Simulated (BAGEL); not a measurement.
# RI-MP2/cc-pVDZ (density fitting with cc-pvqz-jkfit) run of CH5GaO2 (SMILES [CH3][Ga]([OH])[OH])

Aim: the energy change on altering one bond length of CH5GaO2 at RI-MP2/cc-pVDZ (density fitting with cc-pvqz-jkfit), from 2 runs. 

The calculation is run with BAGEL 1.2.2.

2 further runs of the same task are left out: 1 that didn't finish, 1 set aside as unsound or not needed.

### 1 The structure to begin with

CH5GaO2 has 9 atoms, charge 0, and is taken as a singlet. SMILES: `[CH3][Ga]([OH])[OH]`. The coordinates come from a PBE0-D4/def2-TZVP relaxation. This is one conformer, not always the lowest.

Bond lengths: C1–Ga2 1.941 Å, Ga2–O3 1.791 Å, Ga2–O4 1.791 Å, C1–H5 1.090 Å, C1–H6 1.091 Å, C1–H7 1.091 Å, O3–H8 0.959 Å, O4–H9 0.959 Å. Some angles: C1–Ga2–O3 121.3°, C1–Ga2–O4 121.2°, O3–Ga2–O4 117.5°, Ga2–C1–H5 110.5°, Ga2–C1–H6 109.9°, Ga2–C1–H7 110.2°, Ga2–O3–H8 115.4°, Ga2–O4–H9 115.3°, H5–C1–H6 108.9°, H5–C1–H7 109.4°.

### 2 A single-point energy at RI-MP2/cc-pVDZ (density fitting with cc-pvqz-jkfit)

calc.json

```json
{ "bagel": [

{
  "title": "molecule",
  "basis": "cc-pvdz.json",
  "df_basis": "cc-pvqz-jkfit",
  "angstrom": true,
  "geometry": [
    { "atom": "C", "xyz": [    0.139500,    0.740600,   -1.385600 ] },
    { "atom": "Ga", "xyz": [   -0.022300,   -0.180400,    0.314900 ] },
    { "atom": "O", "xyz": [    0.237900,   -1.947500,    0.443200 ] },
    { "atom": "O", "xyz": [   -0.435700,    0.706800,    1.814800 ] },
    { "atom": "H", "xyz": [    0.259800,    0.024500,   -2.197900 ] },
    { "atom": "H", "xyz": [    1.005300,    1.404900,   -1.368100 ] },
    { "atom": "H", "xyz": [   -0.746600,    1.349900,   -1.568800 ] },
    { "atom": "H", "xyz": [    0.141200,   -2.314500,    1.323600 ] },
    { "atom": "H", "xyz": [   -0.490700,    0.169600,    2.607000 ] }
  ]
},
{
  "title": "hf"
},
{
  "title": "mp2",
  "ncore": 12
}

]}
```

The basis set cc-pVDZ is read from a file made from the Basis Set Exchange's data (not shown).

Started as:

```console
$ BAGEL_NUM_THREADS=1 BAGEL calc.json > calc.out
```

The program printed:

```text
* using 1 threads per process

  ===============================================================
  ===============================================================

  *** Geometry ***

  { "atom" : "C", "xyz" : [      0.263617,      1.399531,     -2.618405 ] },
  { "atom" : "Ga", "xyz" : [     -0.042141,     -0.340907,      0.595075 ] },
  { "atom" : "O", "xyz" : [      0.449566,     -3.680242,      0.837527 ] },
  { "atom" : "O", "xyz" : [     -0.823354,      1.335658,      3.429475 ] },
  { "atom" : "H", "xyz" : [      0.490951,      0.046298,     -4.153429 ] },
  { "atom" : "H", "xyz" : [      1.899742,      2.654876,     -2.585334 ] },
  { "atom" : "H", "xyz" : [     -1.410870,      2.550941,     -2.964602 ] },
  { "atom" : "H", "xyz" : [      0.266829,     -4.373771,      2.501241 ] },
  { "atom" : "H", "xyz" : [     -0.927289,      0.320498,      4.926516 ] },

  Number of auxiliary basis functions:      791

  Since a DF basis is specified, we compute 2- and 3-index integrals:
    o Being stored without compression. Storage requirement is 0.056 GB

  Number of basis functions:       94
  Number of electrons      :       58

    * METHOD: MOLECULE                             1.03

  *** RHF ***

  === Nuclear Repulsion ===
   287.7437801815

      * DIIS with orbital gradients will be used.

  === RHF iteration (cc-pvdz.json) ===
      0      -2113.40906432          0.01975577           0.22
      1      -2113.63588187          0.01387262           0.21
      2      -2113.79195256          0.00129899           0.21
      3      -2113.79350488          0.00052117           0.22
      4      -2113.79370304          0.00007007           0.31
      5      -2113.79370967          0.00001655           0.22
      6      -2113.79371015          0.00000480           0.21
      7      -2113.79371020          0.00000164           0.21
      8      -2113.79371021          0.00000069           0.21
      9      -2113.79371021          0.00000020           0.21
     10      -2113.79371021          0.00000009           0.22
     11      -2113.79371021          0.00000003           0.21
     12      -2113.79371021          0.00000001           0.21
    * SCF iteration converged.

    * Permanent dipole moment:
           (    0.019842,     0.137639,    -0.267520) a.u.

    * METHOD: HF                                   3.32

  *** RHF ***

  === Nuclear Repulsion ===
   287.7437801815

      * DIIS with orbital gradients will be used.

  === RHF iteration (cc-pvdz.json) ===
      0      -2113.79371021          0.00000000           0.21
    * SCF iteration converged.

    * Permanent dipole moment:
           (    0.019842,     0.137639,    -0.267520) a.u.

  === DF-MP2 calculation ===

    * freezing 12 orbitals
    * 3-index integral transformation done
    * assembly done

      MP2 correlation energy:   -0.6137864708      0.13

      MP2 total energy:       -2114.4074966771

    * METHOD: MP2                                  0.59

  ===============================================================
```

Wall time 5.4 s (1 thread of Intel Xeon Platinum 8259CL at 2.50GHz (Skylake/Cascade Lake), shared host); peak memory 0.21 GiB.

### 3 The distorted shape, same level

calc.json

```json
{ "bagel" : [

{
  "title" : "molecule",
  "basis" : "cc-pvdz.json",
  "df_basis" : "cc-pvqz-jkfit",
  "angstrom" : "true",
  "geometry" : [
    { "atom" : "C", "xyz" : [    0.121452,    0.848032,   -1.263735 ] },
    { "atom" : "Ga", "xyz" : [   -0.040348,   -0.072968,    0.436765 ] },
    { "atom" : "O", "xyz" : [    0.219852,   -1.840068,    0.565065 ] },
    { "atom" : "O", "xyz" : [   -0.453748,    0.814232,    1.936665 ] },
    { "atom" : "H", "xyz" : [    0.259800,    0.024500,   -2.197900 ] },
    { "atom" : "H", "xyz" : [    0.987252,    1.512332,   -1.246235 ] },
    { "atom" : "H", "xyz" : [   -0.764648,    1.457332,   -1.446935 ] },
    { "atom" : "H", "xyz" : [    0.123152,   -2.207068,    1.445465 ] },
    { "atom" : "H", "xyz" : [   -0.508748,    0.277032,    2.728865 ] }
  ]
},
{ "title" : "hf" },
{ "title" : "mp2", "ncore" : 12 }

]}
```

The basis set cc-pVDZ is read from a file made from the Basis Set Exchange's data (not shown).

Started as:

```console
$ BAGEL_NUM_THREADS=1 BAGEL calc.json > calc.out
```

The program printed:

```text
* using 1 threads per process

  ===============================================================
  ===============================================================

  *** Geometry ***

  { "atom" : "C", "xyz" : [      0.229511,      1.602548,     -2.388113 ] },
  { "atom" : "Ga", "xyz" : [     -0.076247,     -0.137890,      0.825366 ] },
  { "atom" : "O", "xyz" : [      0.415460,     -3.477225,      1.067818 ] },
  { "atom" : "O", "xyz" : [     -0.857459,      1.538675,      3.659766 ] },
  { "atom" : "H", "xyz" : [      0.490951,      0.046298,     -4.153429 ] },
  { "atom" : "H", "xyz" : [      1.865636,      2.857893,     -2.355043 ] },
  { "atom" : "H", "xyz" : [     -1.444975,      2.753958,     -2.734311 ] },
  { "atom" : "H", "xyz" : [      0.232724,     -4.170754,      2.731533 ] },
  { "atom" : "H", "xyz" : [     -0.961394,      0.523515,      5.156807 ] },

  Number of auxiliary basis functions:      791

  Since a DF basis is specified, we compute 2- and 3-index integrals:
    o Being stored without compression. Storage requirement is 0.056 GB

  Number of basis functions:       94
  Number of electrons      :       58

    * METHOD: MOLECULE                             1.04

  *** RHF ***

  === Nuclear Repulsion ===
   286.9850918119

      * DIIS with orbital gradients will be used.

  === RHF iteration (cc-pvdz.json) ===
      0      -2113.39695102          0.01949937           0.22
      1      -2113.62133156          0.01392081           0.21
      2      -2113.77868800          0.00128802           0.21
      3      -2113.78031234          0.00051108           0.24
      4      -2113.78051245          0.00007390           0.22
      5      -2113.78052098          0.00002053           0.21
      6      -2113.78052175          0.00000599           0.21
      7      -2113.78052184          0.00000205           0.21
      8      -2113.78052185          0.00000086           0.21
      9      -2113.78052185          0.00000025           0.21
     10      -2113.78052185          0.00000011           0.23
     11      -2113.78052185          0.00000004           0.21
     12      -2113.78052185          0.00000001           0.21
    * SCF iteration converged.

    * Permanent dipole moment:
           (    0.026088,     0.113127,    -0.311243) a.u.

    * METHOD: HF                                   3.26

  *** RHF ***

  === Nuclear Repulsion ===
   286.9850918119

      * DIIS with orbital gradients will be used.

  === RHF iteration (cc-pvdz.json) ===
      0      -2113.78052185          0.00000000           0.21
    * SCF iteration converged.

    * Permanent dipole moment:
           (    0.026088,     0.113127,    -0.311243) a.u.

  === DF-MP2 calculation ===

    * freezing 12 orbitals
    * 3-index integral transformation done
    * assembly done

      MP2 correlation energy:   -0.6157753537      0.13

      MP2 total energy:       -2114.3962971998

    * METHOD: MP2                                  0.59

  ===============================================================
```

It took 5.4 s on 1 thread of Intel Xeon Platinum 8259CL at 2.50GHz (Skylake/Cascade Lake), shared host; peak memory 0.21 GiB.

### 4 Outcome

At RI-MP2/cc-pVDZ (density fitting with cc-pvqz-jkfit), 12 core orbitals frozen:

| quantity | value |
| --- | --- |
| first shape: total energy | -2114.40750 Eh |
| first shape: correlation energy (12 core orbitals frozen) | -613.8 mEh |
| distorted shape: total energy | -2114.39630 Eh |
| distorted shape: correlation energy (12 core orbitals frozen) | -615.8 mEh |
| energy change with the C1–H5 bond stretched from 1.090 to 1.253 Å | 0.305 eV |

With the C1–H5 bond stretched from 1.090 to 1.253 Å the energy rises by 0.30 eV (29.4 kJ/mol). The first shape isn't relaxed at this level, so the change isn't measured from a minimum.
